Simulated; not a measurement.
# k/cubic: the cell at several levels of theory, part 2 of 3


Plane waves. Earlier steps stand in the parts before.

## Step 3: r2SCAN: cell and atoms

The cell of step 2 is the starting point.

Contents of input.yaml:

```yaml
crystal:
  lattice:
    - [3.450865447, -4.9028374979, 0.0]
    - [3.450865447, 4.9028374979, 0.0]
    - [0.0, 0.0, 3.4819666921]
  atoms:
    - { symbol: Ti, position: [0.0, 0.5, 0.0] }
    - { symbol: O, position: [0.3693740502, 0.1144519484, 0.5] }
    - { symbol: O, position: [0.1144519484, 0.3693740502, 0.5] }
    - { symbol: Hf, position: [0.5, 0.5, 0.5] }
    - { symbol: O, position: [0.8774826443, 0.1225173557, 0.0] }
    - { symbol: O, position: [0.6309704681, 0.3690295319, 0.0] }
    - { symbol: Ti, position: [0.0, 0.0, 0.5] }
    - { symbol: O, position: [0.3690295319, 0.6309704681, 0.0] }
    - { symbol: O, position: [0.1225173557, 0.8774826443, 0.0] }
    - { symbol: Ti, position: [0.5, 0.0, 0.0] }
    - { symbol: O, position: [0.8855480516, 0.6306259498, 0.5] }
    - { symbol: O, position: [0.6306259498, 0.8855480516, 0.5] }
kpoints:
  mp_grid: { grid: [4, 4, 6] }
hamiltonian:
  xc: r2scan
scf:
  occupations: { method: fermi_dirac, width: 0.02 }
relax:
  f_tol: 0.005
  cell: {}
```

Standard output:

```text
Engine: dft, x86_64-unknown-linux-gnu
Pseudopotentials: kind: paw
Pseudopotential: Ti, paw, valence charge 12, recommended cutoff 500 eV (meta_gga), Ti.paw
Pseudopotential: O, paw, valence charge 6, recommended cutoff 500 eV (meta_gga), O.paw
Pseudopotential: Hf, paw, valence charge 26, recommended cutoff 500 eV (meta_gga), Hf.paw
Functional definition: r2SCAN
  parameter k0 = 0.174
  parameter k1 = 0.065
  parameter a1 = 4.9479
  exchange = r2scan_x(k0 = k0, k1 = k1, a1 = a1)
  correlation = r2scan_c
Crystal: 12 atoms, lattice volume = 117.823 Å³
Basis set: ecut = 500 eV, 2977 PW (Γ), exchange–correlation on 180×180×108 points (64 copies of the dense FFT grid, shifted against one another)
Bands: 67, of which v1, the nominal top of the filled ones, is band 55 counted from 1 (54 counted from 0)
Symmetry: 8 space group operations
Space group: Cmmm (ITA 65), of the structure as read, at distance tolerance 4.9e-5 Å
k-points: 28 of 96
Non-local potential: Ti, projectors of the file, l = 0: 3, l = 1: 2, l = 2: 3, l = 3: 1
Non-local potential: O, projectors of the file, l = 0: 2, l = 1: 2, l = 2: 1
Non-local potential: Hf, projectors of the file, l = 0: 3, l = 1: 2, l = 2: 2, l = 3: 3
PAW form: soft (Blöchl's): semilocal exchange-correlation on the pseudo side does not see the compensation charge
PAW frozen core: Ti, regenerated for the run's functional (the file was generated under x = pbe(κ = 0.804, μ = 0.2195149727645171), c = pbe(β = 0.06672455060314922))
PAW frozen core: O, regenerated for the run's functional (the file was generated under x = pbe(κ = 0.804, μ = 0.2195149727645171), c = pbe(β = 0.06672455060314922))
PAW frozen core: Hf, regenerated for the run's functional (the file was generated under x = pbe(κ = 0.804, μ = 0.2195149727645171), c = pbe(β = 0.06672455060314922))
PAW one-centre angular grid: Ti, 590 points (default); XC on 160 Gauss nodes
PAW one-centre angular grid: O, 302 points (default); XC on 160 Gauss nodes
PAW one-centre angular grid: Hf, 974 points (default); XC on 160 Gauss nodes
Initial density: superposition of atomic densities (neutral atoms: chi_scale 0, normalization atom), corrected by the library's trained network
Initial wavefunctions: pseudopotential atomic-orbital guess
Functional: x = r2scan, c = r2scan; τ floored in thin density (d = 2e-4 eV/Å³)
SCF iter   1: F=—  HF=-27812.157035 eV  |F-HF|=—  |Δ(HF+E_count)|=         —  Δρ=2.90e-2  dr2=1.20e0  dr2_τ=8.42e-1  ethr=1.77e-3  ⟨swp⟩=5.8  Hψ=6292  notcnv=0
preconditioner: auto → Resta (q_TF=auto, 2.697 Å⁻¹)  ε∞=4.9  [insulator: Δε(μ)=2.113 eV  Ē_g=17.486 eV  σ=0.020 eV  W_gap=1.00  n_scr=36 (ndim 8)  ℏωp=34.5 eV  f_vac=0.035  D(μ)=0.00/eV (n_scr^D=0)  ε∞_Penn≈4.9]
SCF iter   2: F=—  HF=-27812.322530 eV  |F-HF|=—  |Δ(HF+E_count)|=   1.65e-1  Δρ=1.54e-2  dr2=1.95e-1  dr2_τ=7.13e-2  ethr=1.09e-3  ⟨swp⟩=3.6  Hψ=3802  notcnv=0  defer=168
SCF iter   3: F=—  HF=-27812.298673 eV  |F-HF|=—  |Δ(HF+E_count)|=   2.39e-2  Δρ=4.48e-3  dr2=1.56e-2  dr2_τ=1.47e-3  ethr=1.77e-4  ⟨swp⟩=2.2  Hψ=2676  notcnv=0  defer=84
automatic band count: iteration 3 solves 64 bands in place of 67: the levels show a gap, and the empty bands left out lie too high to hold charge; the band table lists the bands solved (type scf.n_extra_bands for more)
SCF iter   4: F=—  HF=-27812.299668 eV  |F-HF|=—  |Δ(HF+E_count)|=   9.95e-4  Δρ=2.20e-3  dr2=3.99e-3  dr2_τ=7.09e-4  ethr=1.42e-5  ⟨swp⟩=2.0  Hψ=2578  notcnv=0  defer=84
SCF iter   5: F=—  HF=-27812.299442 eV  |F-HF|=—  |Δ(HF+E_count)|=   2.26e-4  Δρ=5.36e-4  dr2=3.28e-4  dr2_τ=3.03e-5  ethr=3.62e-6  ⟨swp⟩=2.0  Hψ=2792  notcnv=0  defer=84
SCF iter   6: F=—  HF=-27812.298486 eV  |F-HF|=—  |Δ(HF+E_count)|=   9.56e-4  Δρ=1.62e-4  dr2=2.91e-5  dr2_τ=2.49e-6  ethr=2.98e-7  ⟨swp⟩=2.0  Hψ=2559  notcnv=0  defer=84
SCF iter   7: F=—  HF=-27812.298756 eV  |F-HF|=—  |Δ(HF+E_count)|=   2.70e-4  Δρ=8.27e-5  dr2=8.89e-6  dr2_τ=9.59e-7  ethr=2.65e-8  ⟨swp⟩=2.0  Hψ=2640  notcnv=0  defer=84
SCF iter   8: F=—  HF=-27812.298754 eV  |F-HF|=—  |Δ(HF+E_count)|=   1.44e-6  Δρ=1.95e-5  dr2=6.05e-7  dr2_τ=4.00e-8  ethr=8.08e-9  ⟨swp⟩=2.0  Hψ=2799  notcnv=0  defer=84
SCF iter   9: F=—  HF=-27812.298754 eV  |F-HF|=—  |Δ(HF+E_count)|=   6.02e-8  Δρ=1.30e-5  dr2=1.78e-7  dr2_τ=2.36e-8  ethr=9.09e-11  ⟨swp⟩=4.0  Hψ=6525  notcnv=0
SCF iter  10: F=-27812.298754 eV  HF=-27812.298754 eV  |F-HF|=2.20e-8  |Δ(HF+E_count)|=   2.57e-8  Δρ=5.52e-6  dr2=2.95e-8  dr2_τ=5.66e-9  ethr=9.09e-11  ⟨swp⟩=4.0  Hψ=6007  notcnv=0
SCF 1 converged in 10 iterations: F = -27812.298754 eV  dr2 = 2.95e-8
relax step   1: F+E_penalty+E_count = -27812.29875444 eV  Δ(F+E_penalty+E_count) = +0.000e0 eV  max|allowed force component| = 4.750e-2 eV/Å  Δτ_max = 0.0000 Å  P = -5.954 GPa  Ω = 117.823 Å³  (10 SCF iters, dr2 threshold 1.00e-7 eV, accepted)
Crystal: 12 atoms, lattice volume = 115.488 Å³
Basis set: ecut = 500 eV, 2949 PW (Γ), exchange–correlation on 180×180×108 points (64 copies of the dense FFT grid, shifted against one another)
Initial density: handed on by an earlier stage of this run
Initial wavefunctions: those handed on with the density
iter 1 solved again at ethr=2.47e-5 eV; its pass at ethr=3.10e-3 eV (dr2=2.72e-2 eV) is discarded
SCF iter   1: F=—  HF=-27812.322028 eV  |F-HF|=—  |Δ(HF+E_count)|=         —  Δρ=4.27e-3  dr2=2.91e-2  dr2_τ=4.57e-2  ethr=2.47e-5  ⟨swp⟩=1.8  Hψ=9018  notcnv=0
automatic band count: iteration 1 solves 64 bands in place of 67: the levels show a gap, and the empty bands left out lie too high to hold charge; the band table lists the bands solved (type scf.n_extra_bands for more)
preconditioner: auto → Resta (q_TF=auto, 2.706 Å⁻¹)  ε∞=5.3  [insulator: Δε(μ)=1.680 eV  Ē_g=16.858 eV  σ=0.020 eV  W_gap=1.00  n_scr=36 (ndim 8)  ℏωp=34.9 eV  f_vac=0.033  D(μ)=0.00/eV (n_scr^D=0)  ε∞_Penn≈5.3]
SCF iter   2: F=—  HF=-27812.350256 eV  |F-HF|=—  |Δ(HF+E_count)|=   2.82e-2  Δρ=1.84e-3  dr2=4.57e-3  dr2_τ=9.60e-4  ethr=2.47e-5  ⟨swp⟩=2.4  Hψ=3096  notcnv=0
SCF iter   3: F=—  HF=-27812.349268 eV  |F-HF|=—  |Δ(HF+E_count)|=   9.88e-4  Δρ=9.02e-4  dr2=1.53e-3  dr2_τ=7.08e-5  ethr=4.16e-6  ⟨swp⟩=2.0  Hψ=2671  notcnv=0
SCF iter   4: F=—  HF=-27812.349343 eV  |F-HF|=—  |Δ(HF+E_count)|=   7.50e-5  Δρ=4.92e-4  dr2=4.39e-4  dr2_τ=2.26e-5  ethr=1.39e-6  ⟨swp⟩=2.0  Hψ=2473  notcnv=0
SCF iter   5: F=—  HF=-27812.349212 eV  |F-HF|=—  |Δ(HF+E_count)|=   1.31e-4  Δρ=1.67e-4  dr2=4.03e-5  dr2_τ=2.56e-6  ethr=3.99e-7  ⟨swp⟩=2.0  Hψ=2981  notcnv=0
SCF iter   6: F=—  HF=-27812.349214 eV  |F-HF|=—  |Δ(HF+E_count)|=   1.70e-6  Δρ=7.27e-5  dr2=7.48e-6  dr2_τ=8.29e-7  ethr=3.66e-8  ⟨swp⟩=2.0  Hψ=3154  notcnv=0
SCF iter   7: F=-27812.349213 eV  HF=-27812.349213 eV  |F-HF|=7.22e-7  |Δ(HF+E_count)|=   7.64e-7  Δρ=3.01e-5  dr2=1.14e-6  dr2_τ=1.11e-7  ethr=1.09e-9  ⟨swp⟩=3.0  Hψ=7560  notcnv=0
SCF 2 converged in 7 iterations: F = -27812.349213 eV  dr2 = 1.14e-6
relax step   2: F+E_penalty+E_count = -27812.34921259 eV  Δ(F+E_penalty+E_count) = -5.046e-2 eV  max|allowed force component| = 1.085e-1 eV/Å  Δτ_max = 0.0046 Å  P = -0.716 GPa  Ω = 115.488 Å³  energy of the carried Pulay correction = +1.722e-3 eV  (7 SCF iters, dr2 threshold 1.20e-6 eV, accepted)
Crystal: 12 atoms, lattice volume = 115.133 Å³
Basis set: ecut = 500 eV, 2933 PW (Γ), exchange–correlation on 180×180×108 points (64 copies of the dense FFT grid, shifted against one another)
iter 1 solved again at ethr=3.83e-7 eV; its pass at ethr=3.10e-3 eV (dr2=4.21e-4 eV) is discarded
SCF iter   1: F=—  HF=-27812.350216 eV  |F-HF|=—  |Δ(HF+E_count)|=         —  Δρ=6.51e-4  dr2=3.97e-4  dr2_τ=6.15e-3  ethr=3.83e-7  ⟨swp⟩=2.0  Hψ=8923  notcnv=0
automatic band count: iteration 1 solves 64 bands in place of 67: the levels show a gap, and the empty bands left out lie too high to hold charge; the band table lists the bands solved (type scf.n_extra_bands for more)
preconditioner: auto → Resta (q_TF=auto, 2.708 Å⁻¹)  ε∞=5.3  [insulator: Δε(μ)=1.635 eV  Ē_g=16.817 eV  σ=0.020 eV  W_gap=1.00  n_scr=36 (ndim 8)  ℏωp=35.0 eV  f_vac=0.035  D(μ)=0.00/eV (n_scr^D=0)  ε∞_Penn≈5.3]
SCF iter   2: F=—  HF=-27812.351298 eV  |F-HF|=—  |Δ(HF+E_count)|=   1.08e-3  Δρ=2.82e-4  dr2=8.29e-5  dr2_τ=1.49e-5  ethr=3.61e-7  ⟨swp⟩=2.0  Hψ=3220  notcnv=0
SCF iter   3: F=—  HF=-27812.351298 eV  |F-HF|=—  |Δ(HF+E_count)|=   7.71e-7  Δρ=1.56e-4  dr2=2.48e-5  dr2_τ=1.98e-6  ethr=7.53e-8  ⟨swp⟩=2.0  Hψ=2361  notcnv=0
SCF iter   4: F=—  HF=-27812.351298 eV  |F-HF|=—  |Δ(HF+E_count)|=   4.89e-7  Δρ=5.44e-5  dr2=3.15e-6  dr2_τ=2.85e-7  ethr=2.25e-8  ⟨swp⟩=2.0  Hψ=2837  notcnv=0
SCF iter   5: F=-27812.351298 eV  HF=-27812.351298 eV  |F-HF|=2.69e-7  |Δ(HF+E_count)|=   1.63e-7  Δρ=2.08e-5  dr2=5.83e-7  dr2_τ=5.92e-8  ethr=1.09e-9  ⟨swp⟩=4.3  Hψ=6399  notcnv=0
SCF 3 converged in 5 iterations: F = -27812.351298 eV  dr2 = 5.83e-7
relax step   3: F+E_penalty+E_count = -27812.35129794 eV  Δ(F+E_penalty+E_count) = -2.085e-3 eV  max|allowed force component| = 3.194e-2 eV/Å  Δτ_max = 0.0054 Å  P = +0.044 GPa  Ω = 115.133 Å³  energy of the carried Pulay correction = +1.988e-3 eV  (5 SCF iters, dr2 threshold 1.20e-6 eV, accepted)
Crystal: 12 atoms, lattice volume = 115.150 Å³
iter 1 solved again at ethr=2.44e-9 eV; its pass at ethr=3.10e-3 eV (dr2=2.68e-6 eV) is discarded
SCF iter   1: F=—  HF=-27812.351338 eV  |F-HF|=—  |Δ(HF+E_count)|=         —  Δρ=6.34e-5  dr2=2.74e-6  dr2_τ=2.34e-4  ethr=2.44e-9  ⟨swp⟩=2.5  Hψ=8674  notcnv=0
automatic band count: iteration 1 solves 64 bands in place of 67: the levels show a gap, and the empty bands left out lie too high to hold charge; the band table lists the bands solved (type scf.n_extra_bands for more)
preconditioner: auto → Resta (q_TF=auto, 2.708 Å⁻¹)  ε∞=5.3  [insulator: Δε(μ)=1.626 eV  Ē_g=16.811 eV  σ=0.020 eV  W_gap=1.00  n_scr=36 (ndim 8)  ℏωp=34.9 eV  f_vac=0.036  D(μ)=0.00/eV (n_scr^D=0)  ε∞_Penn≈5.3]
SCF iter   2: F=—  HF=-27812.351364 eV  |F-HF|=—  |Δ(HF+E_count)|=   2.67e-5  Δρ=3.77e-5  dr2=8.85e-7  dr2_τ=1.11e-7  ethr=2.44e-9  ⟨swp⟩=2.1  Hψ=3222  notcnv=0
SCF iter   3: F=—  HF=-27812.351365 eV  |F-HF|=—  |Δ(HF+E_count)|=   1.77e-7  Δρ=1.64e-5  dr2=2.35e-7  dr2_τ=2.24e-8  ethr=8.04e-10  ⟨swp⟩=2.0  Hψ=3225  notcnv=0
SCF iter   4: F=-27812.351365 eV  HF=-27812.351365 eV  |F-HF|=7.19e-9  |Δ(HF+E_count)|=   4.43e-8  Δρ=5.79e-6  dr2=2.28e-8  dr2_τ=4.09e-9  ethr=5.80e-11  ⟨swp⟩=3.0  Hψ=7242  notcnv=0
SCF 4 converged in 4 iterations: F = -27812.351365 eV  dr2 = 2.28e-8
relax step   4: F+E_penalty+E_count = -27812.35136462 eV  Δ(F+E_penalty+E_count) = -6.668e-5 eV  max|allowed force component| = 2.140e-3 eV/Å  Δτ_max = 0.0012 Å  P = +0.012 GPa  Ω = 115.150 Å³  energy of the carried Pulay correction = +1.975e-3 eV  (4 SCF iters, dr2 threshold 6.38e-8 eV, accepted)
Initial wavefunctions: pseudopotential atomic-orbital guess (no wavefunctions were taken with the density)
iter 1 solved again at ethr=3.43e-8 eV; its pass at ethr=3.10e-3 eV (dr2=3.77e-5 eV) is discarded
SCF iter   1: F=—  HF=-27812.349100 eV  |F-HF|=—  |Δ(HF+E_count)|=         —  Δρ=8.30e-5  dr2=7.79e-7  dr2_τ=4.07e-6  ethr=3.43e-8  ⟨swp⟩=3.6  Hψ=11899  notcnv=0
preconditioner: auto → Resta (q_TF=auto, 2.708 Å⁻¹)  ε∞=5.1  [insulator: Δε(μ)=1.626 eV  Ē_g=17.205 eV  σ=0.020 eV  W_gap=1.00  n_scr=36 (ndim 8)  ℏωp=34.9 eV  f_vac=0.036  D(μ)=0.00/eV (n_scr^D=0)  ε∞_Penn≈5.1]
SCF iter   2: F=—  HF=-27812.349346 eV  |F-HF|=—  |Δ(HF+E_count)|=   2.45e-4  Δρ=4.36e-5  dr2=2.23e-7  dr2_τ=2.82e-7  ethr=7.08e-10  ⟨swp⟩=2.0  Hψ=2824  notcnv=0
SCF iter   3: F=—  HF=-27812.349346 eV  |F-HF|=—  |Δ(HF+E_count)|=   4.34e-7  Δρ=1.05e-5  dr2=8.76e-8  dr2_τ=1.78e-8  ethr=2.03e-10  ⟨swp⟩=2.0  Hψ=2968  notcnv=0
SCF iter   4: F=—  HF=-27812.349346 eV  |F-HF|=—  |Δ(HF+E_count)|=   1.05e-8  Δρ=1.61e-6  dr2=1.66e-9  dr2_τ=6.16e-10  ethr=7.96e-11  ⟨swp⟩=2.0  Hψ=2723  notcnv=0
SCF iter   5: F=—  HF=-27812.349346 eV  |F-HF|=—  |Δ(HF+E_count)|=  1.67e-10  Δρ=4.78e-7  dr2=1.64e-10  dr2_τ=3.54e-11  ethr=1.51e-12  ⟨swp⟩=2.0  Hψ=2945  notcnv=0
SCF iter   6: F=-27812.349346 eV  HF=-27812.349346 eV  |F-HF|=2.91e-11  |Δ(HF+E_count)|=  1.31e-10  Δρ=1.75e-7  dr2=3.44e-11  dr2_τ=6.01e-12  ethr=1.00e-12  ⟨swp⟩=4.0  Hψ=6456  notcnv=0
SCF 5 converged in 6 iterations: F = -27812.349346 eV  dr2 = 3.44e-11
relax step   5: F+E_penalty+E_count = -27812.34934618 eV  Δ(F+E_penalty+E_count) = +2.018e-3 eV  max|allowed force component| = 2.155e-3 eV/Å  Δτ_max = 0.0000 Å  P = +0.025 GPa  Ω = 115.150 Å³  stress off target by 3.74e-2 GPa  SCF on the basis re-selected at this cell (its energy is not comparable with the rows above)  (6 SCF iters)
basis re-selected at this cell: Δ(F+E_penalty+E_count) = +2.018e-3 eV, ΔP = +0.013 GPa vs the last step (what re-selecting the basis moved, of the pressure what is left beyond the Pulay correction that the steps carried, after the strain that the cell walked since its last selection, with what the two solves' SCF thresholds leave and, on support functions, any second-order correction that the steps lacked; it is no measure of the basis error at this ecutwfc). This SCF's stress stands 3.74e-2 GPa from its target on what of the cell is left free (relax.cell.stress_tol is 5.00e-2 GPa) and its largest allowed force component is 2.15e-3 eV/Å (relax.f_tol is 5.00e-3 eV/Å): within both
SCF converged after 6 iterations
Free energy (F): -27812.349346 eV
Harris-Foulkes:  -27812.349346 eV  (|F-HF|=2.91e-11)
Internal energy: -27812.349346 eV  (E = F + TS)
E sigma→0 (E₀):  -27812.349346 eV
Fermi energy:    13.896393 eV
--- Per-component energies (eV) ---
  E_band       = -490.002239
  E_kinetic    = 2655.701691
  E_local      = -10270.409452  (includes V_loc(G=0)·N_el)
  E_nonlocal   = -862.382374
  E_hartree    = 4418.012451
  E_xc         = -1158.109325
  E_vxc        = -1547.890616  (∫ρ·V_xc dr)
  E_paw        = -11391.927926  (= ΣΔE_a)
  E_vpaw       = 603.812525  (= ΣTr[D̂ρ^β])
  E_aug_tail   = 0.007919  (compensation charges beyond the density's cutoff)
  E_vtau       = 95.133156  (kinetic-family band-sum trace: ∫τ·v_τ [+ j·A + Jᵃ·Aᵃ] dr)
  E_ewald      = -11202.547955
  E_core_change = -0.694377  (= ΣΔE_core)
  E_smearing   = -0.000000  (= −TS)
  E_closure    = -0.000000  (closes the sum)
  Σ components = -27812.349346   (vs F -27812.349346, Δ=0.00e0)
--- Forces (eV/Å), atoms counted from 1 ---
  atom   1  Ti     0.00000000    -0.00000000     0.00000000
  atom   2  O     -0.00000574    -0.00215461     0.00000000
  atom   3  O     -0.00000574     0.00215461     0.00000000
  atom   4  Hf    -0.00000000     0.00000000     0.00000000
  atom   5  O      0.00000000    -0.00192568     0.00000000
  atom   6  O      0.00000000    -0.00017373     0.00000000
  atom   7  Ti     0.00000000     0.00000000     0.00000000
  atom   8  O      0.00000000     0.00017373     0.00000000
  atom   9  O      0.00000000     0.00192568     0.00000000
  atom  10  Ti     0.00000000     0.00000000     0.00000000
  atom  11  O      0.00000574    -0.00215461     0.00000000
  atom  12  O      0.00000574     0.00215461     0.00000000
  max |Σ_I F_I| component: 1.30e-18 eV/Å
--- Stress (GPa, compression-positive) ---
        0.037236       0.000000       0.000000
        0.000000       0.037361       0.000000
        0.000000       0.000000       0.000944
  P = ⅓ Tr σ = 0.0252 GPa (0.252 kbar)
--- Band table (eV; the first three rows and the last of 28) ---
  k-point 0: bands = ["-49.8173", "-47.0071", "-47.0001", "-46.7140", "-22.2300", "-22.1677", "-22.1612", "-22.0566", "-22.0509", "-22.0484", "-21.8686", "-21.8069", "-21.7544", "-17.9764", "-17.9362", "-17.8018", "-7.5189", "-6.0973", "-6.0534", "-5.4680", "-5.3183", "-5.2504", "-5.0573", "-3.8580", "1.8418", "1.8495", "1.8714", "1.8805", "1.8810", "1.8813", "1.9273", "5.8812", "6.9841", "6.9945", "7.0098", "8.0891", "8.1373", "8.1828", "8.2242", "8.5396", "8.6022", "9.6144", "9.6710", "9.7365", "9.7871", "10.4586", "10.5461", "10.6575", "10.7000", "11.0144", "11.1001", "12.1856", "12.2136", "12.2390", "13.0755", "14.7022", "14.7330", "14.8778", "15.0538", "15.1725", "15.3128", "16.1395", "16.5632", "16.7263", "17.0969", "17.4860", "17.6361"]
  k-point 1: bands = ["-49.8151", "-47.0056", "-46.9987", "-46.7126", "-22.2254", "-22.1589", "-22.1484", "-22.0868", "-22.0786", "-22.0465", "-21.8722", "-21.8088", "-21.7857", "-17.9546", "-17.9321", "-17.9037", "-7.2824", "-5.9384", "-5.9331", "-5.5334", "-5.3316", "-5.2768", "-5.1030", "-4.0720", "1.8511", "1.8547", "1.8703", "1.8703", "1.8758", "1.8818", "1.9075", "6.1652", "7.1016", "7.2131", "7.4378", "7.6195", "7.7683", "8.2016", "8.2955", "8.3901", "8.6951", "8.9255", "9.0429", "10.1241", "10.5157", "10.5620", "10.6289", "10.6578", "11.0986", "11.1388", "11.2356", "11.6015", "11.6184", "12.2187", "12.9192", "14.8653", "15.0494", "15.0667", "15.2153", "15.3008", "15.4348", "16.2256", "16.5791", "16.7884", "17.0059", "17.3135", "17.6611"]
  k-point 2: bands = ["-49.8108", "-47.0024", "-46.9957", "-46.7097", "-22.2166", "-22.1466", "-22.1416", "-22.1383", "-22.1213", "-22.0357", "-21.8810", "-21.8476", "-21.8137", "-18.0990", "-17.9240", "-17.9105", "-6.7027", "-5.7247", "-5.7021", "-5.7004", "-5.3474", "-5.2378", "-5.1938", "-4.5342", "1.8514", "1.8586", "1.8645", "1.8652", "1.8751", "1.8837", "1.8864", "6.7916", "7.0376", "7.2353", "7.2508", "7.4854", "7.6328", "7.9192", "8.2810", "8.8790", "8.9979", "9.1145", "9.4075", "9.7802", "9.7972", "10.1823", "10.2096", "10.4894", "11.2320", "11.2703", "11.4740", "12.0156", "12.1027", "12.1369", "12.3818", "14.8793", "15.1967", "15.4432", "15.4585", "15.5160", "15.6027", "16.4449", "16.7248", "16.7421", "16.8979", "17.0945", "17.4972"]
  k-point 27: bands = ["-49.8086", "-47.0009", "-46.9942", "-46.7083", "-22.2172", "-22.1899", "-22.1833", "-22.1354", "-22.1326", "-22.0287", "-21.8719", "-21.8485", "-21.8039", "-18.1812", "-17.9165", "-17.8841", "-6.2791", "-5.9522", "-5.4867", "-5.4430", "-5.3707", "-5.2749", "-5.1721", "-5.0789", "1.8457", "1.8469", "1.8632", "1.8692", "1.8760", "1.8851", "1.8909", "5.8811", "5.8903", "8.0478", "8.1185", "8.1564", "8.2179", "8.4094", "8.5810", "8.5822", "8.7482", "9.6359", "9.6648", "9.7604", "9.7972", "10.4345", "10.5535", "10.6416", "10.7853", "10.9564", "11.0175", "11.0936", "11.1533", "13.0693", "13.0759", "14.8382", "15.0121", "15.1300", "15.2259", "15.2274", "15.3500", "16.1832", "16.2830", "16.4638", "16.8769", "16.9638", "17.4547"]
--- Relaxed structure (4 steps of the walk, 4 accepted, 1 SCFs on fresh bases) ---
  F+E_penalty+E_count = -27812.34934618 eV   max|allowed force component| = 2.155e-3 eV/Å   (the final SCF, on the basis selected at the relaxed cell)
  cell:  # Å, volume = 115.1499 Å³
    - [3.425434053135556, -4.865563260664739, 0.0]
    - [3.425434053135556, 4.865563260664739, 0.0]
    - [0.0, 0.0, 3.4544966646742483]
  atoms:
    - { symbol: Ti, position: [0.0, 0.5, 0.0] }
    - { symbol: O, position: [0.3694543965474517, 0.11455769866705204, 0.5] }
    - { symbol: O, position: [0.11455769866705204, 0.3694543965474517, 0.5] }
    - { symbol: Hf, position: [0.5, 0.5, 0.5] }
    - { symbol: O, position: [0.8773995493600395, 0.12260045063996045, 0.0] }
    - { symbol: O, position: [0.6309768250156429, 0.36902317498435705, 0.0] }
    - { symbol: Ti, position: [3.1726867366213784e-22, -1.9953686500168034e-20, 0.5] }
    - { symbol: O, position: [0.36902317498435705, 0.6309768250156429, 0.0] }
    - { symbol: O, position: [0.12260045063996045, 0.8773995493600395, 0.0] }
    - { symbol: Ti, position: [0.5, 0.0, 0.0] }
    - { symbol: O, position: [0.8854423013329479, 0.6305456034525482, 0.5] }
    - { symbol: O, position: [0.6305456034525482, 0.8854423013329479, 0.5] }
```

Wall time 15 s (1 × NVIDIA H100 80GB HBM3 with 2 threads of AMD EPYC 7R13 (Zen 3), shared host); peak host memory 1.3 GiB.

The path of the relaxation:

```csv
step,energy change (meV/atom),largest force (eV/Å),pressure (GPa),volume (Å³/atom)
1,0.0,0.0475,-5.95,9.819
2,-4.2,0.1085,-0.72,9.624
3,-4.4,0.0319,0.04,9.594
4,-4.4,0.0021,0.01,9.596
5,-4.2,0.0022,0.03,9.596
```

Step 5 solves the same cell on a plane-wave basis chosen anew, so the energy can jump there without a move.

The table lists every geometry solved, with passes on a fresh basis, whose energies don't compare exactly with the rows above.

|  | before | after | change |
| --- | --- | --- | --- |
| a (Å) | 6.902 | 6.851 | -0.74 % |
| b (Å) | 9.806 | 9.731 | -0.76 % |
| c (Å) | 3.482 | 3.454 | -0.79 % |
| volume (Å³/atom) | 9.819 | 9.596 | -2.27 % |
| shortest distance (Å) | 2.083 | 2.068 | -0.75 % |
| space group | Cmmm | Cmmm | same |

(Continued in part 3 of 3.)
